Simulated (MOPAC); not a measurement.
# C4H5NO2 (SMILES O=C1CCC(=O)N1): PM7

Aim: the vertical ionisation energy of C4H5NO2 at PM7, from 2 runs. 

The calculation is run with MOPAC 23.2.5.

1 further run of the same task is left out (set aside as unsound or not needed).

**1. The molecule**

C4H5NO2: 12 atoms, total charge 0, spin state singlet. As SMILES, `O=C1CCC(=O)N1`. Geometry: optimised at PM7.

Bond lengths: O1–C2 1.200 Å, C2–C3 1.518 Å, C3–C4 1.537 Å, C4–C5 1.518 Å, C5–O6 1.200 Å, C2–N7 1.411 Å, C5–N7 1.411 Å, C3–H8 1.107 Å, C3–H9 1.107 Å, C4–H10 1.107 Å, C4–H11 1.107 Å, N7–H12 1.007 Å. Some angles: O1–C2–C3 128.6°, O1–C2–N7 123.0°, C3–C2–N7 108.4°, C2–C3–C4 105.4°, C3–C4–C5 105.4°, C4–C5–O6 128.6°, C4–C5–N7 108.4°, O6–C5–N7 123.0°, C2–N7–C5 112.4°, C2–C3–H8 110.4°.

**2. The harmonic vibrations at PM7**

input.mop reads:

```
FORCE THERMO PM7 AUX(PRECISION=9) THREADS=1
C4H5NO2

O 1.648779 1 -0.863170 1 1.690925 1
C 0.883929 1 -0.413952 1 0.883287 1
C -0.354317 1 -1.059820 1 0.288665 1
C -0.931371 1 -0.019278 1 -0.684491 1
C 0.003738 1 1.173505 1 -0.601893 1
O -0.058881 1 2.216750 1 -1.190784 1
N 1.026825 1 0.873046 1 0.322424 1
H -0.090205 1 -2.009934 1 -0.213377 1
H -1.067833 1 -1.334384 1 1.088674 1
H -0.986351 1 -0.394829 1 -1.723932 1
H -1.963453 1 0.281172 1 -0.421711 1
H 1.774721 1 1.505815 1 0.555535 1
```

Command:

```bash
$ mopac input.mop
```

input.out, shortened:

```text
MOPAC v23.2.5
PM7 CALCULATION RESULTS
[...]
           Empirical Formula: C4 H5 N O2  =    12 atoms
      MOLECULAR POINT GROUP   :   C2v
[...]
 DIPOLE           X         Y         Z       TOTAL
 POINT-CHG.     1.413     3.297     0.001     3.587
 HYBRID        -0.297    -0.692    -0.000     0.753
 SUM            1.116     2.604     0.001     2.833
          GRADIENT NORM =   0.00855
[...]
          ZERO POINT ENERGY      54.252 KCAL/MOL
[...]
 FREQUENCY           133.27         C  3 -- C  4         +26.8% (472.3%)      0.0%
[...]
 FREQUENCY           168.12         C  2 -- N  7         +26.9% (140.9%)      0.0%
[...]
 FREQUENCY          2671.86         C  4 -- H 11         +24.6% ( 51.0%)     98.0%
[...]
 FREQUENCY          2743.90         C  4 -- H 11         +24.7% ( 48.9%)     95.9%
[...]
 FREQUENCY          2745.48         C  3 -- H  8         +24.6% ( 48.7%)     96.6%
[...]
 FREQUENCY          2795.89         N  7 -- H 12         +97.8% ( 99.7%)    100.0%
[...]
   TEMP. (K)   PARTITION FUNCTION   H.O.F.    ENTHALPY  HEAT CAPACITY ENTROPY
                                   KCAL/MOL   CAL/MOLE    CAL/K/MOL  CAL/K/MOL
 298.00  VIB.     0.7179D+01                  1870.5815    15.2906    10.1943
         ROT.     0.9223D+05                   888.2803     2.9808    25.6986
         INT.     0.6622D+06                  2758.8618    18.2714    35.8929
         TRA.     0.9536D+27                  1480.4672     4.9680    39.6885
         TOT.                      -91.093    4239.3290    23.2394    75.5814
 200.00  VIB.     0.2762D+01                   699.1833     8.6948     5.5151
         ROT.     0.5071D+05                   596.1613     2.9808    24.5099
[...]
           FORCE CONSTANT IN CARTESIAN COORDINATES (Millidynes/A)
    ATOM   CHEMICAL       X               Y               Z
   NUMBER   SYMBOL  FORCE CONSTANT  FORCE CONSTANT  FORCE CONSTANT
      1       O       14.320249        1.005822        0.485834
      2       C       17.069399        7.787809        2.942562
      3       C        6.699211        7.371835        6.170399
      4       C        7.369183        6.701863        6.170399
      5       C       12.338746       12.518462        2.942562
      6       O        7.473610        7.852462        0.485834
      7       N       10.203422       10.448597        1.066701
      8       H        0.859764        1.905425        2.710868
      9       H        0.859826        1.904816        2.711415
     10       H        1.728273        1.036901        2.710882
[...]
 * JOB ENDED NORMALLY *
[...]
```

Run time: 0.22 s. Hardware: 1 thread of Intel Xeon Platinum 8259CL at 2.50GHz (Skylake/Cascade Lake), shared host.

**3. The doublet cation: a single-point energy at PM7**

mol.mop reads:

```
PM7 CHARGE=1 1SCF DISP AUX(PRECISION=6) T=10M THREADS=1
C4H5NO2 energy

O 1.648779 1 -0.863170 1 1.690925 1
C 0.883929 1 -0.413952 1 0.883287 1
C -0.354317 1 -1.059820 1 0.288665 1
C -0.931371 1 -0.019278 1 -0.684491 1
C 0.003738 1 1.173505 1 -0.601893 1
O -0.058881 1 2.216750 1 -1.190784 1
N 1.026825 1 0.873046 1 0.322424 1
H -0.090205 1 -2.009934 1 -0.213377 1
H -1.067833 1 -1.334384 1 1.088674 1
H -0.986351 1 -0.394829 1 -1.723932 1
H -1.963453 1 0.281172 1 -0.421711 1
H 1.774721 1 1.505815 1 0.555535 1
```

Command:

```bash
$ mopac mol.mop
```

mol.out, shortened:

```text
MOPAC v23.2.5
PM7 CALCULATION RESULTS
[...]
           Empirical Formula: C4 H5 N O2  =    12 atoms
      MOLECULAR POINT GROUP   :   C2v
[...]
     SCF FIELD WAS ACHIEVED
[...]
                              SUM =        148.03257 KCAL/MOL = FINAL HEAT OF FORMATION
          TOTAL ENERGY            =      -1326.21338 EV
          ELECTRONIC ENERGY       =      -4998.42329 EV
          CORE-CORE REPULSION     =       3672.20991 EV
          COSMO AREA              =        124.68 SQUARE ANGSTROMS
          COSMO VOLUME            =        111.91 CUBIC ANGSTROMS
          IONIZATION POTENTIAL    =         15.907360 EV
          ALPHA SOMO LUMO (EV)    =        -16.156 -6.424
          BETA  SOMO LUMO (EV)    =        -15.907 -9.661
          NO. OF ALPHA ELECTRONS  =         19
          NO. OF BETA  ELECTRONS  =         18
          MOLECULAR WEIGHT        =         99.0890         POINT GROUP:  C2v
[...]
              NET ATOMIC CHARGES AND DIPOLE CONTRIBUTIONS
  ATOM NO.   TYPE          CHARGE      No. of ELECS.   s-Pop       p-Pop
    1          O          -0.233639        6.2336     1.88692     4.34672
    2          C           0.527293        3.4727     1.10662     2.36609
    3          C          -0.339334        4.3393     1.07651     3.26282
    4          C          -0.246968        4.2470     1.08164     3.16533
    5          C           0.375551        3.6244     1.13081     2.49364
    6          O           0.158297        5.8417     1.89772     3.94398
    7          N          -0.492035        5.4920     1.57983     3.91220
    8          H           0.223537        0.7765     0.77646
    9          H           0.223549        0.7765     0.77645
   10          H           0.220769        0.7792     0.77923
   11          H           0.220790        0.7792     0.77921
   12          H           0.362190        0.6378     0.63781
 DIPOLE           X         Y         Z       TOTAL
 POINT-CHG.    -3.263     0.957    -2.946     4.499
 HYBRID         0.685     1.021    -0.014     1.230
 SUM           -2.577     1.978    -2.961     4.396
[...]
                    (S**2)  =    0.770290
[...]
 * JOB ENDED NORMALLY *
[...]
```

It took 0.06 s on 1 thread of Intel Xeon Platinum 8259CL at 2.50GHz (Skylake/Cascade Lake), shared host.

**4. What came out**

Level: PM7.

| quantity | value |
| --- | --- |
| run 2, PM7: heat of formation | -91.1 kcal/mol |
| run 2, PM7: lowest harmonic wavenumber | 133 cm⁻¹ |
| run 2, PM7: highest harmonic wavenumber | 2796 cm⁻¹ |
| run 2, PM7: zero-point energy | 227.0 kJ/mol |
| doublet cation: total energy | -48.73744 Eh |
| doublet cation: HOMO energy (over α and β) | -15.91 eV |
| doublet cation: LUMO energy (over α and β) | -9.66 eV |
| doublet cation: dispersion energy | -2.67 kJ/mol |
| doublet cation: heat of formation | 148.0 kcal/mol |
| doublet cation: ⟨S²⟩ | 0.770 |
| vertical ionisation energy (to the doublet cation) | 10.369 eV |

In words: Removing an electron at fixed nuclei costs 10.37 eV (1001 kJ/mol). All 30 modes (run 2, PM7) are real, so the shape is a minimum at this level.
